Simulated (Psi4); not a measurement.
**CH3BFNO (SMILES NC1(F)BO1) at 4 levels**

Aim: a comparison of 4 runs (BLYP/6-31G*, PBE/6-31G*, TPSS/6-31G*, revPBE/6-31G*) of CH3BFNO. 

Program for the calculation: Psi4 1.11.

### 1 The system as given

The species is CH3BFNO (8 atoms), meant as a singlet with charge 0. SMILES: `NC1(F)BO1`. One bond was lengthened or shortened from a relaxed shape.

Bond lengths: N1–C2 1.595 Å, C2–F3 1.372 Å, C2–B4 1.510 Å, C2–O5 1.462 Å, B4–O5 1.335 Å, N1–H6 1.009 Å, N1–H7 1.013 Å, B4–H8 1.182 Å. Some angles: N1–C2–F3 113.8°, N1–C2–B4 127.1°, N1–C2–O5 115.3°, F3–C2–B4 118.6°, F3–C2–O5 108.3°, B4–C2–O5 53.3°, C2–B4–O5 61.5°, C2–O5–B4 65.2°, C2–N1–H6 112.2°, C2–N1–H7 112.6°.

### 2 Energy and gradient at BLYP/6-31G(d) (spherical functions) (run 1)

File calc.inp:

```
memory 2.2 GB

molecule geom {
  0 1
  N     -0.503778     1.329872     0.255742
  C      0.054100    -0.061200    -0.289600
  F      0.122100    -0.132700    -1.658300
  B      0.337600    -1.307200     0.515100
  O      1.346900    -0.473000     0.255300
  H     -1.512278     1.351572     0.282542
  H     -0.148078     2.123072    -0.265058
  H      0.177200    -2.343100     1.061900
  symmetry c1
  no_reorient
  no_com
}

set globals {
  basis                6-31G*
  puream               true
  e_convergence        1e-09
  d_convergence        1e-08
  scf_type             pk
  dft_radial_points    99
  dft_spherical_points 590
}

e_tot, wfn = gradient('blyp', return_wfn=True)
oeprop(wfn, 'MAYER_INDICES', 'WIBERG_LOWDIN_INDICES', 'DIPOLE', title='BLYP')
```

On the command line:

```sh
$ psi4 -n 1 calc.inp calc.out
```

calc.out:

```text
[...]
  Running in c1 symmetry.
[...]
  Nuclear repulsion =  162.172174828222012
[...]
  Multiplicity = 1
[...]
  Nalpha       = 19
  Nbeta        = 19
[...]
    Number of basis functions: 76
[...]
   @RKS iter   1:  -294.14584597404109   -1.65969e-01   1.14085e-02 DIIS/ADIIS
[...]
   @RKS iter  13:  -294.46869810773455   -1.19371e-12   2.61375e-09 DIIS
[...]
  @RKS Final Energy:  -294.46869810773455
   => Energetics <=
    Nuclear Repulsion Energy =            162.1721748282220119
    One-Electron Energy =                -725.4982172652182726
    Two-Electron Energy =                 305.3509414234528663
    DFT Exchange-Correlation Energy =     -36.4935970941912231
    Empirical Dispersion Energy =           0.0000000000000000
    VV10 Nonlocal Energy =                  0.0000000000000000
    Total Energy =                       -294.4686981077345536
[...]
  -Total Gradient:
     Atom            X                  Y                   Z
    ------   -----------------  -----------------  -----------------
       1       -0.038941356832     0.063137632595     0.002691765830
       2        0.039450599948    -0.061314269325    -0.012896749554
       3        0.003226282897    -0.005065636467     0.009425757972
       4        0.015786534021     0.010523741550    -0.008549441292
       5       -0.026854507885    -0.012406331372    -0.005449039126
       6        0.011614001011     0.005248853197     0.005372872495
       7       -0.004234165929    -0.003463599282     0.010843043974
       8       -0.000054010889     0.003338038949    -0.001430667370
[...]
```

It took 12 s on 1 thread of Intel Xeon 6975P-C (Granite Rapids), shared host; peak memory 1.1 GiB.

### 3 Energy and forces at PBE/6-31G(d) (spherical functions) (run 2)

File input.json:

```json
{
 "schema_name": "qcschema_input",
 "schema_version": 1,
 "molecule": {
  "schema_name": "qcschema_molecule",
  "schema_version": 2,
  "symbols": ["N", "C", "F", "B", "O", "H", "H", "H"],
  "geometry": [-0.95200245, 2.51309386, 0.48328234, 0.10223418, -0.11565124, -0.54726469, 0.23073556, -0.25076666, -3.13373283, 0.63797154, -2.47024999, 0.97339793, 2.54527212, -0.89384046, 0.48244708, -2.85779124, 2.55410092, 0.533927, -0.27982687, 4.01202462, -0.50088703, 0.33485947, -4.42781728, 2.00670017],
  "molecular_charge": 0,
  "molecular_multiplicity": 1,
  "fix_symmetry": "c1",
  "fix_com": true,
  "fix_orientation": true
 },
 "driver": "gradient",
 "model": {
  "method": "pbe",
  "basis": "6-31G*"
 },
 "keywords": {
  "puream": true,
  "e_convergence": 1e-09,
  "d_convergence": 1e-08,
  "scf_type": "pk",
  "dft_radial_points": 99,
  "dft_spherical_points": 590,
  "scf_properties": ["MAYER_INDICES", "QUADRUPOLE", "DIPOLE"]
 }
}
```

On the command line:

```sh
$ psi4 --qcschema input.json -n 1 --memory 2200MB
```

stdout:

```text
[...]
  Running in c1 symmetry.
[...]
  Nuclear repulsion =  162.172174889364385
[...]
  Multiplicity = 1
[...]
  Nalpha       = 19
  Nbeta        = 19
[...]
    Number of basis functions: 76
[...]
   @RKS iter   1:  -293.92880436604514   -1.94621e-01   1.06067e-02 ADIIS/DIIS
[...]
   @RKS iter  13:  -294.21095483461664   -1.02318e-12   2.52187e-09 DIIS
[...]
  @RKS Final Energy:  -294.21095483461664
   => Energetics <=
    Nuclear Repulsion Energy =            162.1721748893643849
    One-Electron Energy =                -725.3755208908312397
    Two-Electron Energy =                 305.2005147937526317
    DFT Exchange-Correlation Energy =     -36.2081236269024771
    Empirical Dispersion Energy =           0.0000000000000000
    VV10 Nonlocal Energy =                  0.0000000000000000
    Total Energy =                       -294.2109548346166434
[...]
  -Total Gradient:
     Atom            X                  Y                   Z
    ------   -----------------  -----------------  -----------------
       1       -0.041032930670     0.068125932955     0.004973015821
       2        0.036256393636    -0.063893083538    -0.011296633445
       3        0.003137076805    -0.005254827850     0.002230217478
       4        0.016123649774     0.006892879059    -0.006565601614
       5       -0.020911292198    -0.014060357110    -0.002962668163
       6        0.010769175560     0.005770249002     0.005406342142
       7       -0.004219338557    -0.002562515037     0.010560850849
       8       -0.000128766167     0.004980354652    -0.002338560229
[...]
```

The result, in JSON:

```text
{
 "driver": "gradient",
 "model": {
  "method": "pbe",
  "basis": "6-31G*"
 },
 "success": true,
 "return_result": [-0.04103293066984007, 0.0681259329552332, 0.004973015821047727, 0.036256393636375644, -0.06389308353750559, -0.011296633444573045, 0.003137076805007681, -0.005254827850310048, 0.0022302174779775807, 0.016123649773610554, 0.006892879058852497, -0.006565601613849864, -0.020911292197843212, -0.014060357109900279, -0.0029626681627547705, 0.010769175560223332, 0.0057702490017841005, 0.0054063421419528815, -0.004219338556523636, -0.002562515036954649, 0.010560850848626235, -0.00012876616731929968, 0.004980354652158819, -0.002338560229352235],
 "properties": {
  "calcinfo_nbasis": 76,
  "calcinfo_nmo": 76,
  "calcinfo_nalpha": 19,
  "calcinfo_nbeta": 19,
  "calcinfo_natom": 8,
  "nuclear_repulsion_energy": 162.17217488936438,
  "return_energy": -294.21095483461664,
  "return_gradient": [-0.04103293066984007, 0.0681259329552332, 0.004973015821047727, 0.036256393636375644, -0.06389308353750559, -0.011296633444573045, 0.003137076805007681, -0.005254827850310048, 0.0022302174779775807, 0.016123649773610554, 0.006892879058852497, -0.006565601613849864, -0.020911292197843212, -0.014060357109900279, -0.0029626681627547705, 0.010769175560223332, 0.0057702490017841005, 0.0054063421419528815, -0.004219338556523636, -0.002562515036954649, 0.010560850848626235, -0.00012876616731929968, 0.004980354652158819, -0.002338560229352235],
  "scf_one_electron_energy": -725.3755208908312,
  "scf_two_electron_energy": 305.20051479375263,
  "scf_xc_energy": -36.20812362690248,
  "scf_dipole_moment": [-0.5820742706352284, 0.08420916991216254, -0.005395227930431901],
  "scf_total_energy": -294.21095483461664,
  "scf_total_gradient": [-0.04103293066984007, 0.0681259329552332, 0.004973015821047727, 0.036256393636375644, -0.06389308353750559, -0.011296633444573045, 0.003137076805007681, -0.005254827850310048, 0.0022302174779775807, 0.016123649773610554, 0.006892879058852497, -0.006565601613849864, -0.020911292197843212, -0.014060357109900279, -0.0029626681627547705, 0.010769175560223332, 0.0057702490017841005, 0.0054063421419528815, -0.004219338556523636, -0.002562515036954649, 0.010560850848626235, -0.00012876616731929968, 0.004980354652158819, -0.002338560229352235],
  "scf_iterations": 13
 }
}
```

Wall time 14 s (1 thread of Intel Xeon 6975P-C (Granite Rapids), shared host); peak memory 1.1 GiB.

Run 3 isn't shown in full; the table further down has it.

### 4 The energy at revPBE/6-31G(d) (spherical functions) (run 4)

File calc.py:

```python
import psi4

psi4.set_memory('2200 MB')
psi4.set_num_threads(1)
psi4.set_output_file('ch3bfno.out', False)

m = psi4.geometry("""
0 1
N     -0.503778     1.329872     0.255742
C      0.054100    -0.061200    -0.289600
F      0.122100    -0.132700    -1.658300
B      0.337600    -1.307200     0.515100
O      1.346900    -0.473000     0.255300
H     -1.512278     1.351572     0.282542
H     -0.148078     2.123072    -0.265058
H      0.177200    -2.343100     1.061900
symmetry c1
""")

psi4.set_options({
    'basis': '6-31G*',
    'puream': True,
    'e_convergence': 1e-09,
    'd_convergence': 1e-08,
    'scf_type': 'pk',
    'dft_radial_points': 99,
    'dft_spherical_points': 590,
})

result, w = psi4.energy("revpbe", return_wfn=True)
psi4.oeprop(w, "LOWDIN_CHARGES", "MULLIKEN_CHARGES", "QUADRUPOLE", title="REVPBE")
print('E =', round(result, 9))
for k, v in sorted(psi4.core.scalar_variables().items()):
    print(f'{k:45s} {v:18.10f}')
```

On the command line:

```sh
$ python calc.py
```

ch3bfno.out:

```text
[...]
  Running in c1 symmetry.
[...]
  Nuclear repulsion =  162.172174828222012
[...]
  Multiplicity = 1
[...]
  Nalpha       = 19
  Nbeta        = 19
[...]
    Number of basis functions: 76
[...]
   @RKS iter   1:  -294.17558415489810   -2.15143e-01   1.04109e-02 DIIS/ADIIS
[...]
   @RKS iter  13:  -294.44696180317368   -5.11591e-13   2.15732e-09 DIIS
[...]
  @RKS Final Energy:  -294.44696180317368
   => Energetics <=
    Nuclear Repulsion Energy =            162.1721748282220119
    One-Electron Energy =                -725.3651467054596651
    Two-Electron Energy =                 305.1972577045680168
    DFT Exchange-Correlation Energy =     -36.4512476305041062
    Empirical Dispersion Energy =           0.0000000000000000
    VV10 Nonlocal Energy =                  0.0000000000000000
    Total Energy =                       -294.4469618031736786
[...]
 Multipole Moments:
 ------------------------------------------------------------------------------------
     Multipole            Electronic (a.u.)      Nuclear  (a.u.)        Total (a.u.)
 ------------------------------------------------------------------------------------
 L = 1.  Multiply by 2.5417464519 to convert [e a0] to [Debye]
 Dipole X            :          1.4824924           -2.0602217           -0.5777293
 Dipole Y            :         -2.4169754            2.4930821            0.0761067
 Dipole Z            :         -2.3427149            2.3368360           -0.0058789
 Magnitude           :                                                    0.5827504
 L = 2.  Multiply by 1.3450342976 to convert [e a0^2] to [Debye ang]
 Quadrupole XX       :        -81.7420253           61.8119135          -19.9301119
 Quadrupole XY       :         51.1328201          -52.2568939           -1.1240739
[...]
```

Standard output:

```text
E = -294.446961803
CURRENT ENERGY                                   -294.4469618032
CURRENT REFERENCE ENERGY                         -294.4469618032
DD SOLVATION ENERGY                                 0.0000000000
DFT FUNCTIONAL TOTAL ENERGY                      -294.4469618032
DFT TOTAL ENERGY                                 -294.4469618032
DFT VV10 ENERGY                                     0.0000000000
DFT XC ENERGY                                     -36.4512476305
GRID ELECTRONS ALPHA                               18.9999999987
GRID ELECTRONS BETA                                18.9999999987
GRID ELECTRONS TOTAL                               37.9999999975
NUCLEAR REPULSION ENERGY                          162.1721748282
ONE-ELECTRON ENERGY                              -725.3651467055
PCM POLARIZATION ENERGY                             0.0000000000
PE ENERGY                                           0.0000000000
SCF ITERATION ENERGY                             -294.4469618032
SCF ITERATIONS                                     13.0000000000
SCF TOTAL ENERGY                                 -294.4469618032
TWO-ELECTRON ENERGY                               305.1972577046
XC GRID RADIAL POINTS                              99.0000000000
XC GRID SPHERICAL POINTS                          590.0000000000
XC GRID TOTAL POINTS                           442301.0000000000
```

Run time: 11 s. Hardware: 1 thread of Intel Xeon 6975P-C (Granite Rapids), shared host; peak memory 1.1 GiB.

### 5 Overview of the runs

| run | level | task | energy (Eh) | dipole moment (D) | HOMO energy (eV) | LUMO energy (eV) | wall time |
| --- | --- | --- | --- | --- | --- | --- | --- |
| 1 | BLYP/6-31G* (spherical functions) | gradient | -294.468698 | 1.51 | -5.61 | -1.26 | 12 s |
| 2 | PBE/6-31G* (spherical functions) | gradient | -294.210955 | 1.49 | -5.78 | -1.45 | 14 s |
| 3 | TPSS/6-31G* (spherical functions) | energy | -294.573842 | 1.55 | -5.92 | -1.28 | 25 s |
| 4 | revPBE/6-31G* (spherical functions) | energy | -294.446962 | 1.48 | -5.74 | -1.35 | 11 s |

### 6 Results

| quantity | value |
| --- | --- |
| run 4: total energy | -294.44696 Eh |
| run 4: dipole moment | 1.48 D |
| run 4: HOMO energy | -5.74 eV |
| run 4: LUMO energy | -1.35 eV |
| run 4: HOMO–LUMO gap | 4.39 eV |

What this shows: The dipole moment (its size) runs from 1.48 D (revPBE/6-31G*) to 1.55 D (TPSS/6-31G*). The HOMO–LUMO gap runs from 4.33 eV (PBE/6-31G*) to 4.64 eV (TPSS/6-31G*). Totals of different functionals can't be ranked against each other. All runs together took 61 s, the longest 25 s.
